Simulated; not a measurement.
# B: the cost of one run

Computed with an electronic-structure code (DFT PBE, scalar-relativistic, plane waves, PAW, unless a step's input says otherwise).

### 1 The system as given

It takes space group Pna2_1 (No. 33, orthorhombic). The conventional cell has a = 5.550 Å, b = 4.833 Å, c = 3.373 Å, α = 90.00°, β = 90.00°, γ = 90.00°. B (site symmetry 1) is surrounded by 3 B at 1.58 to 1.62 Å. B (site symmetry 1) is surrounded by 4 B at 1.61 to 1.64 Å. B (site symmetry 1) has 3 B at 1.58 to 1.64 Å as nearest neighbours.

Structure file:

```
B
1.0
     5.55016    0.00000    0.00000
     0.00000    4.83302    0.00000
     0.00000    0.00000    3.37344
B
12
Cartesian
  0.0549 3.2077 2.1819
  5.4952 1.6253 0.4952
  2.7201 0.7912 0.4952
  2.8300 4.0419 2.1819
  1.0740 2.1434 1.5174
  4.4762 2.6896 3.2041
  1.7011 4.5600 3.2041
  3.8490 0.2731 1.5174
  0.8736 3.6214 0.8953
  4.6766 1.2116 2.5820
  1.9015 1.2049 2.5820
  3.6487 3.6281 0.8953
```

The cell is invented: 3-, 4-connected net of one element (Pna2_1, No. 33). Lengths come from tabulated atomic sizes and are only a guess.

### 2 The guess as it stands, on a coarse mesh

File input.yaml:

```yaml
crystal:
  lattice:
    - [5.55016132, 0.0, 0.0]
    - [0.0, 4.83302096, 0.0]
    - [0.0, 0.0, 3.37343704]
  atoms:
    - { symbol: B, position: [0.00989999, 0.66369998, 0.64680001] }
    - { symbol: B, position: [0.99010001, 0.33630002, 0.14680001] }
    - { symbol: B, position: [0.49010001, 0.16369998, 0.14680001] }
    - { symbol: B, position: [0.50989999, 0.83630002, 0.64680001] }
    - { symbol: B, position: [0.1935, 0.44349999, 0.44980001] }
    - { symbol: B, position: [0.8065, 0.55650001, 0.94980001] }
    - { symbol: B, position: [0.3065, 0.94349999, 0.94980001] }
    - { symbol: B, position: [0.6935, 0.05650001, 0.44980001] }
    - { symbol: B, position: [0.15740003, 0.74929999, 0.26539999] }
    - { symbol: B, position: [0.84259997, 0.25070001, 0.76539999] }
    - { symbol: B, position: [0.34259997, 0.24929999, 0.76539999] }
    - { symbol: B, position: [0.65740003, 0.75070001, 0.26539999] }
basis:
  ecutwfc: 420
kpoints:
  mp_grid: { grid: [4, 4, 6] }
hamiltonian:
  xc: pbe
scf:
  occupations: { method: gaussian, width: 0.1 }
  lower_state_search: "off"
output:
  forces: true
  stress: true
  eigenvalues: true
```

Run with:

```console
$ dft run input.yaml --threads 1 --pin off --max-ram 2560MiB --backend cpu --events-out ev --progress --plain --runs-dir out
```

What time and memory should one allow on 1 thread of Arm Neoverse V1, shared host?

About 9.3 s, with a peak of 0.32 GiB.
